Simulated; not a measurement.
# TmIr2: one candidate of a structure search, part 2 of 2

Where does this trial cell of TmIr2 go when cell and atoms are let free?

DFT PBE, scalar-relativistic, plane waves, PAW; 4f electrons in the core of a trivalent norm-conserving potential. Earlier steps stand in the parts before.

### Step 5. Relaxation on the finer mesh

The end of the coarse run is made exact in the group found at a tolerance of 0.06 Å and reduced to its primitive cell.

input.yaml

```yaml
crystal:
  lattice:
    - [0.0, 3.135503138, 3.135503138]
    - [3.135503138, 0.0, 3.135503138]
    - [3.135503138, 3.135503138, 0.0]
  atoms:
    - { symbol: Tm, position: [0.5, 0.5, 0.5] }
    - { symbol: Ir, position: [0.25, 0.25, 0.25] }
    - { symbol: Ir, position: [0.75, 0.75, 0.75] }
basis:
  ecutwfc: 690
kpoints:
  mp_grid: { grid: [12, 12, 12] }
hamiltonian:
  xc: pbe
  pseudopotentials:
    kind: paw
    paw: { Tm: "pseudopotentials/pbe/nc/lanthanide_3plus/Tm.nc.paw" }
scf:
  occupations: { method: gaussian, width: 0.1 }
output:
  forces: true
  stress: true
  eigenvalues: true
relax:
  adjacent_minimum: "off"
  f_tol: 0.01
  max_steps: 80
  cell: { stress_tol: 0.05 }
```

Launch:

```
$ dft run input.yaml --threads 1 --pin off --max-ram 2560MiB --backend cpu --events-out ev --progress --plain --runs-dir out
```

The log of the run:

```text
Warning: RAYON_NUM_THREADS=1 ignored (pool sized by the plan → 1); use --threads N
Tm: read from a norm-conserving record beside PAW files; such a site has no one-centre terms, and under a hybrid no exact exchange with its core (scaled_semilocal), whatever hamiltonian.pseudopotentials.frozen_core_exchange says
Engine: dft, x86_64-unknown-linux-gnu
Pseudopotentials: kind: paw
Pseudopotential: Tm, nc, valence charge 11, recommended cutoff 680.284656 eV (normal), <dir>
Pseudopotential: Ir, paw, valence charge 17, recommended cutoff 420 eV (normal), Ir.paw
Functional definition: PBE
  parameter kappa = 0.804
  parameter beta = 0.06672455060314922
  exchange = pbe_x(kappa = kappa, mu = beta*pi^2/3)
  correlation = pbe_c(beta = beta)
Crystal: 3 atoms, lattice volume = 61.653 Å³
Basis set: ecut = 690 eV, 2637 PW (Γ), exchange–correlation on 80×80×80 points (8 copies of the dense FFT grid, shifted against one another)
Bands: 27, of which v1, the nominal top of the filled ones, is band 23 counted from 1 (22 counted from 0)
Symmetry: 48 space group operations
Space group: Fm-3m (ITA 225), of the structure as read, at distance tolerance 4.0e-5 Å
k-points: 72 of 1728
Non-local potential: Tm, projectors of the file, l = 0: 2, l = 1: 2, l = 2: 2, l = 3: 1
Non-local potential: Ir, projectors of the file, l = 0: 3, l = 1: 2, l = 2: 2, l = 3: 1
PAW form: soft (Blöchl's): semilocal exchange-correlation on the pseudo side does not see the compensation charge
PAW one-centre angular grid: Ir, 590 points (default); XC on 64 Gauss nodes
Initial density: superposition of atomic densities (chi_scale 0.1, normalization cell, long waves kept (reshape's long-wave potential 0.00 eV rms))
Initial wavefunctions: pseudopotential atomic-orbital guess
Functional: x = pbe(κ = 0.804, μ = 0.2195149727645171), c = pbe(β = 0.06672455060314922)
SCF iter   1: F=—  HF=-25118.432026 eV  |F-HF|=—  |Δ(HF+E_count)|=         —  Δρ=6.94e-2  dr2=4.16e0  ethr=3.10e-3  ⟨swp⟩=5.1  Hψ=6900  notcnv=0
preconditioner: auto → Kerker (q_TF=auto, 2.589 Å⁻¹)  [metal: Δε(μ)=0.017 eV  Ē_g=4.632 eV  σ=0.100 eV  W_gap=0.10  n_scr=14 (ndim 8)  ℏωp=21.7 eV  f_vac=0.000  D(μ)=3.78/eV (n_scr^D=50)]
SCF iter   2: F=—  HF=-25117.700756 eV  |F-HF|=—  |Δ(HF+E_count)|=   7.31e-1  Δρ=3.16e-2  dr2=7.99e-1  ethr=3.10e-3  ⟨swp⟩=2.3  Hψ=3099  notcnv=0  defer=22
SCF iter   3: F=—  HF=-25117.504445 eV  |F-HF|=—  |Δ(HF+E_count)|=   1.96e-1  Δρ=7.75e-3  dr2=7.52e-2  ethr=1.78e-3  ⟨swp⟩=2.1  Hψ=2981  notcnv=0  defer=22
SCF iter   4: F=—  HF=-25117.480831 eV  |F-HF|=—  |Δ(HF+E_count)|=   2.36e-2  Δρ=2.46e-3  dr2=6.22e-3  ethr=1.67e-4  ⟨swp⟩=2.0  Hψ=2995  notcnv=0  defer=22
SCF iter   5: F=—  HF=-25117.481233 eV  |F-HF|=—  |Δ(HF+E_count)|=   4.02e-4  Δρ=8.05e-4  dr2=8.21e-4  ethr=1.38e-5  ⟨swp⟩=1.1  Hψ=1943  notcnv=0  defer=22
SCF iter   6: F=—  HF=-25117.481582 eV  |F-HF|=—  |Δ(HF+E_count)|=   3.49e-4  Δρ=2.29e-4  dr2=3.33e-5  ethr=1.82e-6  ⟨swp⟩=2.0  Hψ=2600  notcnv=0  defer=22
SCF iter   7: F=—  HF=-25117.481648 eV  |F-HF|=—  |Δ(HF+E_count)|=   6.62e-5  Δρ=4.39e-5  dr2=9.86e-7  ethr=7.40e-8  ⟨swp⟩=2.0  Hψ=2616  notcnv=0  defer=22
SCF iter   8: F=-25117.481650 eV  HF=-25117.481650 eV  |F-HF|=5.09e-8  |Δ(HF+E_count)|=   1.92e-6  Δρ=7.40e-6  dr2=3.36e-8  ethr=2.22e-10  ⟨swp⟩=7.9  Hψ=9044  notcnv=0
SCF 1 converged in 8 iterations: F = -25117.481650 eV  dr2 = 3.36e-8
relax step   1: F+E_penalty+E_count = -25117.48164980 eV  Δ(F+E_penalty+E_count) = +0.000e0 eV  max|allowed force component| = 3.701e-17 eV/Å  Δτ_max = 0.0000 Å  P = -0.234 GPa  Ω = 61.653 Å³  (8 SCF iters, dr2 threshold 1.00e-7 eV, accepted)
Crystal: 3 atoms, lattice volume = 61.367 Å³
Basis set: ecut = 690 eV, 2565 PW (Γ), exchange–correlation on 80×80×80 points (8 copies of the dense FFT grid, shifted against one another)
Initial density: handed on by an earlier stage of this run
Initial wavefunctions: those handed on with the density
iter 1 solved again at ethr=4.35e-7 eV; its pass at ethr=3.10e-3 eV (dr2=1.96e-4 eV) is discarded
SCF iter   1: F=—  HF=-25117.481921 eV  |F-HF|=—  |Δ(HF+E_count)|=         —  Δρ=4.36e-4  dr2=2.07e-4  ethr=4.35e-7  ⟨swp⟩=2.1  Hψ=8964  notcnv=0
preconditioner: auto → LDOS  [metal: Δε(μ)=0.016 eV  Ē_g=9.672 eV  σ=0.100 eV  W_gap=0.09  n_scr=14 (ndim 8)  ℏωp=24.6 eV  f_vac=0.018  D(μ)=3.90/eV (n_scr^D=50)  β→1.0]
SCF iter   2: F=—  HF=-25117.481887 eV  |F-HF|=—  |Δ(HF+E_count)|=   3.48e-5  Δρ=3.21e-4  dr2=7.80e-5  ethr=4.35e-7  ⟨swp⟩=2.0  Hψ=2699  notcnv=0
SCF iter   3: F=—  HF=-25117.481878 eV  |F-HF|=—  |Δ(HF+E_count)|=   8.27e-6  Δρ=4.80e-5  dr2=1.53e-6  ethr=1.73e-7  ⟨swp⟩=2.0  Hψ=2667  notcnv=0
SCF iter   4: F=-25117.481878 eV  HF=-25117.481878 eV  |F-HF|=1.40e-8  |Δ(HF+E_count)|=   2.29e-7  Δρ=8.24e-6  dr2=5.39e-8  ethr=3.04e-10  ⟨swp⟩=6.0  Hψ=8688  notcnv=0
SCF 2 converged in 4 iterations: F = -25117.481878 eV  dr2 = 5.39e-8
relax step   2: F+E_penalty+E_count = -25117.48187814 eV  Δ(F+E_penalty+E_count) = -2.283e-4 eV  max|allowed force component| = 1.434e-16 eV/Å  Δτ_max = 0.0000 Å  P = +0.316 GPa  Ω = 61.367 Å³  energy of the carried Pulay correction = +2.997e-4 eV  (4 SCF iters, dr2 threshold 1.37e-7 eV, rejected (line search))
Crystal: 3 atoms, lattice volume = 61.531 Å³
iter 1 solved again at ethr=1.38e-7 eV; its pass at ethr=3.10e-3 eV (dr2=6.22e-5 eV) is discarded
SCF iter   1: F=—  HF=-25117.481880 eV  |F-HF|=—  |Δ(HF+E_count)|=         —  Δρ=2.51e-4  dr2=6.79e-5  ethr=1.38e-7  ⟨swp⟩=2.1  Hψ=8961  notcnv=0
preconditioner: auto → LDOS  [metal: Δε(μ)=0.016 eV  Ē_g=9.659 eV  σ=0.100 eV  W_gap=0.09  n_scr=14 (ndim 8)  ℏωp=24.6 eV  f_vac=0.018  D(μ)=3.90/eV (n_scr^D=50)  β→1.0]
SCF iter   2: F=—  HF=-25117.481871 eV  |F-HF|=—  |Δ(HF+E_count)|=   8.56e-6  Δρ=1.88e-4  dr2=2.68e-5  ethr=1.38e-7  ⟨swp⟩=2.0  Hψ=2700  notcnv=0
SCF iter   3: F=—  HF=-25117.481868 eV  |F-HF|=—  |Δ(HF+E_count)|=   3.48e-6  Δρ=2.59e-5  dr2=4.52e-7  ethr=5.95e-8  ⟨swp⟩=2.0  Hψ=2666  notcnv=0
SCF iter   4: F=—  HF=-25117.481867 eV  |F-HF|=—  |Δ(HF+E_count)|=   1.21e-6  Δρ=4.63e-6  dr2=1.67e-8  ethr=1.00e-9  ⟨swp⟩=2.0  Hψ=3350  notcnv=0
SCF iter   5: F=—  HF=-25117.481867 eV  |F-HF|=—  |Δ(HF+E_count)|=  7.24e-10  Δρ=6.31e-7  dr2=3.36e-10  ethr=3.71e-11  ⟨swp⟩=2.0  Hψ=2663  notcnv=0
SCF iter   6: F=-25117.481867 eV  HF=-25117.481867 eV  |F-HF|=3.64e-12  |Δ(HF+E_count)|=  1.09e-10  Δρ=5.30e-8  dr2=1.42e-12  ethr=1.00e-12  ⟨swp⟩=6.6  Hψ=9391  notcnv=0
SCF 3 converged in 6 iterations: F = -25117.481867 eV  dr2 = 1.42e-12
relax step   3: F+E_penalty+E_count = -25117.48186676 eV  Δ(F+E_penalty+E_count) = -2.170e-4 eV  max|allowed force component| = 8.018e-17 eV/Å  Δτ_max = 0.0000 Å  P = -0.001 GPa  Ω = 61.531 Å³  energy of the carried Pulay correction = +1.276e-4 eV  (6 SCF iters, accepted)
Initial wavefunctions: pseudopotential atomic-orbital guess (no wavefunctions were taken with the density)
iter 1 solved again at ethr=1.83e-7 eV; its pass at ethr=3.10e-3 eV (dr2=8.25e-5 eV) is discarded
SCF iter   1: F=—  HF=-25117.481736 eV  |F-HF|=—  |Δ(HF+E_count)|=         —  Δρ=6.85e-6  dr2=2.40e-9  ethr=1.83e-7  ⟨swp⟩=3.6  Hψ=12235  notcnv=0
eigensolver tolerance schedule: the retry pair's looser diagonalisation over-reported the residual by 34404.48 of it (diagonalisation noise at an unbounded share of the residual, at the tolerance the schedule requests for it); recorded, not acted on — ethr = c·dr2/N_el stays at c = 1.0e-1
preconditioner: auto → LDOS  [metal: Δε(μ)=0.016 eV  Ē_g=9.660 eV  σ=0.100 eV  W_gap=0.09  n_scr=14 (ndim 8)  ℏωp=24.6 eV  f_vac=0.018  D(μ)=3.91/eV (n_scr^D=50)  β→1.0]
SCF iter   2: F=—  HF=-25117.481739 eV  |F-HF|=—  |Δ(HF+E_count)|=   3.02e-6  Δρ=1.62e-6  dr2=1.68e-9  ethr=5.33e-12  ⟨swp⟩=3.8  Hψ=5338  notcnv=0
SCF iter   3: F=—  HF=-25117.481739 eV  |F-HF|=—  |Δ(HF+E_count)|=  1.24e-10  Δρ=4.74e-7  dr2=7.32e-11  ethr=3.72e-12  ⟨swp⟩=2.0  Hψ=2692  notcnv=0
SCF iter   4: F=-25117.481739 eV  HF=-25117.481739 eV  |F-HF|=1.46e-11  |Δ(HF+E_count)|=  6.91e-11  Δρ=1.12e-7  dr2=7.68e-12  ethr=1.00e-12  ⟨swp⟩=6.8  Hψ=9469  notcnv=0
SCF 4 converged in 4 iterations: F = -25117.481739 eV  dr2 = 7.68e-12
relax step   4: F+E_penalty+E_count = -25117.48173856 eV  Δ(F+E_penalty+E_count) = +1.282e-4 eV  max|allowed force component| = 1.141e-16 eV/Å  Δτ_max = 0.0000 Å  P = -0.004 GPa  Ω = 61.531 Å³  stress off target by 4.18e-3 GPa  SCF on the basis re-selected at this cell (its energy is not comparable with the rows above)  (4 SCF iters)
basis re-selected at this cell: Δ(F+E_penalty+E_count) = +1.282e-4 eV, ΔP = -0.003 GPa vs the last step (what re-selecting the basis moved, of the pressure what is left beyond the Pulay correction that the steps carried, after the strain that the cell walked since its last selection, with what the two solves' SCF thresholds leave and, on support functions, any second-order correction that the steps lacked; it is no measure of the basis error at this ecutwfc). This SCF's stress stands 4.18e-3 GPa from its target on what of the cell is left free (relax.cell.stress_tol is 5.00e-2 GPa) and its largest allowed force component is 1.14e-16 eV/Å (relax.f_tol is 1.00e-2 eV/Å): within both
SCF converged after 4 iterations
Free energy (F): -25117.481739 eV
Harris-Foulkes:  -25117.481739 eV  (|F-HF|=1.46e-11)
Internal energy: -25117.462189 eV  (E = F + TS)
E sigma→0 (E₀):  -25117.471964 eV
Entropy (-TS):   -0.019550 eV (-6.517 meV/atom)
Fermi energy:    14.839549 eV
--- Per-component energies (eV) ---
  E_band       = -548.421462
  E_kinetic    = 1565.207657
  E_local      = -3869.800064  (includes V_loc(G=0)·N_el)
  E_nonlocal   = 132.927358
  E_hartree    = 1449.847026
  E_xc         = -852.456109
  E_vxc        = -809.969435  (∫ρ·V_xc dr)
  E_paw        = -18448.491153  (= ΣΔE_a)
  E_vpaw       = -466.480897  (= ΣTr[D̂ρ^β])
  E_aug_tail   = -0.000048  (compensation charges beyond the density's cutoff)
  E_ewald      = -5094.696857
  E_smearing   = -0.019550  (= −TS)
  E_closure    = -0.000000  (closes the sum)
  Σ components = -25117.481739   (vs F -25117.481739, Δ=0.00e0)
--- Forces (eV/Å), atoms counted from 1 ---
  atom   1  Tm     0.00000000    -0.00000000     0.00000000
  atom   2  Ir    -0.00000000    -0.00000000    -0.00000000
  atom   3  Ir     0.00000000     0.00000000     0.00000000
  max |Σ_I F_I| component: 1.85e-17 eV/Å
--- Stress (GPa, compression-positive) ---
       -0.004184       0.000000       0.000000
        0.000000      -0.004184       0.000000
        0.000000       0.000000      -0.004184
  P = ⅓ Tr σ = -0.0042 GPa (-0.042 kbar)
--- Band table (eV; the first three rows and the last of 72) ---
  k-point 0: bands = ["-75.9616", "-75.9534", "-35.3951", "-32.9193", "-32.9193", "-32.9193", "-32.8467", "-32.8467", "-32.8467", "-8.4848", "-8.4848", "-8.4848", "8.4716", "11.2868", "11.2868", "12.8592", "12.8592", "12.8592", "14.2352", "14.2352", "14.2352", "16.0360", "16.0360", "17.3695", "17.3695", "17.3695", "21.6805"]
  k-point 1: bands = ["-75.9614", "-75.9536", "-35.3963", "-32.9182", "-32.9181", "-32.9181", "-32.8479", "-32.8479", "-32.8463", "-8.4873", "-8.4838", "-8.4838", "8.5877", "11.3364", "11.3364", "12.7743", "12.8731", "12.8731", "14.2052", "14.2052", "14.3203", "15.7945", "15.7945", "16.9115", "17.6386", "17.6386", "21.6510"]
  k-point 2: bands = ["-75.9610", "-75.9540", "-35.3997", "-32.9147", "-32.9146", "-32.9146", "-32.8517", "-32.8517", "-32.8458", "-8.4950", "-8.4821", "-8.4821", "8.9252", "11.4838", "11.4838", "12.6080", "12.9083", "12.9083", "14.1229", "14.1229", "14.4864", "15.3312", "15.3312", "15.9289", "18.1629", "18.1629", "21.3927"]
  k-point 71: bands = ["-75.9575", "-75.9575", "-35.4199", "-32.9338", "-32.8995", "-32.8843", "-32.8843", "-32.8353", "-32.8338", "-8.5075", "-8.5075", "-8.4662", "11.3013", "11.3013", "12.0176", "12.3124", "13.2955", "13.2955", "13.4368", "13.8125", "13.8125", "14.4985", "15.7730", "16.7335", "16.9112", "16.9112", "20.6741"]
--- Relaxed structure (3 steps of the walk, 2 accepted, 1 SCFs on fresh bases) ---
  F+E_penalty+E_count = -25117.48173856 eV   max|allowed force component| = 1.141e-16 eV/Å   (the final SCF, on the basis selected at the relaxed cell)
  cell:  # Å, volume = 61.5310 Å³
    - [-7.643058049343386e-35, 3.1334392805869147, 3.1334392805869147]
    - [3.1334392805869147, -6.369215041119488e-35, 3.1334392805869147]
    - [3.1334392805869147, 3.1334392805869147, -1.4012273090462873e-34]
  atoms:
    - { symbol: Tm, position: [0.5, 0.5, 0.5] }
    - { symbol: Ir, position: [0.25, 0.25, 0.25] }
    - { symbol: Ir, position: [0.7499999999999999, 0.7499999999999999, 0.7499999999999999] }
```

Run time: 43 s. Hardware: 1 thread of Intel Xeon at 2.70GHz, shared host; peak memory 0.51 GiB.

Step by step:

| step | E - E(step 1) (eV/cell) | largest force component (eV/Å) | pressure (GPa) | volume (Å³) |
| --- | --- | --- | --- | --- |
| 1 | 0.0000 | 0.0000 | -0.23 | 61.65 |
| 2 | -0.0002 | 0.0000 | 0.32 | 61.37 |
| 3 | -0.0002 | 0.0000 | 0.00 | 61.53 |
| 4 | -0.0001 | 0.0000 | 0.00 | 61.53 |

Step 1 is the start. Step 4 repeats the geometry before it on a plane-wave basis chosen anew for that cell, so its energy need not be comparable with the rows above. Step 2 was tried and not accepted.

Lengths and angles in the start's conventional setting:

|  | before | after | change |
| --- | --- | --- | --- |
| a (Å) | 6.271 | 6.267 | -0.1 % |
| b (Å) | 6.271 | 6.267 | -0.1 % |
| c (Å) | 6.271 | 6.267 | -0.1 % |
| volume (Å³/atom) | 20.55 | 20.51 | -0.2 % |
| shortest distance (Å) | 2.715 | 2.714 | -0.1 % |
| space group (0.01 Å) | Fm-3m | Fm-3m | same |

Forces and stress were held to the start's 48 operations: a distortion of lower symmetry was not tested.

### Step 6. Variant: mixing.algorithm msr1, mixing.beta 0.2, mixing.ndim 8, n_extra_bands 16, spin_polarized true, ecutwfc left out

Changes to input.yaml since step 5:

```diff
@@ -9,4 +9,2 @@
     - { symbol: Ir, position: [0.75, 0.75, 0.75] }
-basis:
-  ecutwfc: 690
 kpoints:
@@ -20,6 +18,8 @@
   occupations: { method: gaussian, width: 0.1 }
+  mixing: { algorithm: msr1, beta: 0.2, ndim: 8 }
+  n_extra_bands: 16
 output:
   forces: true
+  eigenvalues: true
   stress: true
-  eigenvalues: true
 relax:
@@ -29 +29,3 @@
   cell: { stress_tol: 0.05 }
+magnetization:
+  spin_polarized: true
```

Launch:

```
$ dft run input.yaml --threads 1 --pin off --max-ram 2560MiB --backend cpu --events-out ev --progress --plain --runs-dir out
```

The log of the run (excerpt; [...] marks lines left out):

```text
Warning: RAYON_NUM_THREADS=1 ignored (pool sized by the plan → 1); use --threads N
Tm: read from a norm-conserving record beside PAW files; such a site has no one-centre terms, and under a hybrid no exact exchange with its core (scaled_semilocal), whatever hamiltonian.pseudopotentials.frozen_core_exchange says
scf.n_extra_bands = 16 over 23 filled bands (N_el = 45.0): the run solves 39 bands
[...]
Pseudopotentials: kind: paw
Pseudopotential: Tm, nc, valence charge 11, recommended cutoff 680.284656 eV (normal), <dir>
Pseudopotential: Ir, paw, valence charge 17, recommended cutoff 420 eV (normal), Ir.paw
Functional definition: PBE
[...]
Crystal: 3 atoms, lattice volume = 61.653 Å³
Basis set: ecut = 680.284656 eV, 2445 PW (Γ), exchange–correlation on 80×80×80 points (8 copies of the dense FFT grid, shifted against one another)
[...]
  atom   1  Tm     0.00000000     0.00000000    -0.00000000
  atom   2  Ir    -0.00000000    -0.00000000    -0.00000000
  atom   3  Ir     0.00000000     0.00000000     0.00000000
[...]
--- Stress (GPa, compression-positive) ---
       -0.004844       0.000000       0.000000
        0.000000      -0.004844       0.000000
        0.000000       0.000000      -0.004844
  P = ⅓ Tr σ = -0.0048 GPa (-0.048 kbar)
--- Band table (eV; the first three rows and the last of 144) ---
[...]
--- Relaxed structure (3 steps of the walk, 2 accepted, 1 SCFs on fresh bases) ---
  F+E_penalty+E_count = -25117.48021237 eV   max|allowed force component| = 1.295e-16 eV/Å   (the final SCF, on the basis selected at the relaxed cell)
  cell:  # Å, volume = 61.5311 Å³
    - [-3.057223219737354e-34, 3.1334408075762505, 3.1334408075762505]
    - [3.1334408075762505, -4.585834829606032e-34, 3.1334408075762505]
    - [3.1334408075762505, 3.1334408075762505, -2.5476860164477955e-34]
  atoms:
    - { symbol: Tm, position: [0.5, 0.5, 0.5] }
    - { symbol: Ir, position: [0.25, 0.25, 0.25] }
    - { symbol: Ir, position: [0.75, 0.75, 0.75] }
```

It took 98 s on 1 thread of Intel Xeon at 2.70GHz, shared host; peak memory 0.76 GiB.

| run | ending | energy change | pressure (GPa) | gap (eV) | force (eV/Å) | cycles | time |
| --- | --- | --- | --- | --- | --- | --- | --- |
| step 5 | converged | 0 | 0.0 | 0.00 | 0.00 | - | 43 s |
| variant | converged | +0.5 meV/atom | 0.0 | 0.00 | 0.00 | - | 98 s |

Changing the mixing, band count, spin polarisation and cutoff moves the energy by +0.5 meV/atom. The moments died out, so spin adds nothing to this shift. Cost: 98 s against 43 s.

### Step 7. Outcome

The summary covers parts 1 to 2. Changes of volume or cell count from the first structure of part 1.

| quantity | value |
| --- | --- |
| symmetry at the end (tolerance 0.05 Å) | space group Fm-3m (No. 225) |
| conventional cell | a = 6.267 Å, b = 6.267 Å, c = 6.267 Å, α = 90.00°, β = 90.00°, γ = 90.00° |
| volume | 20.51 Å³/atom |
| energy over the elements | +0.34 eV/atom |
| gap on the mesh | none (metal) |

The space group Fm-3m (No. 225) is kept, and the volume per atom grows by 1.2 % from the first guess. With a positive formation energy it can't be a ground state. No finished test with a distortion of lower symmetry is shown, so the end may be a saddle point. Spin-orbit coupling is left out for Ir, Tm. The lanthanide's 4f electrons sit in the core of its potential, so it is trivalent by construction and shows no f bands or moments. Other magnetic orders were not searched.

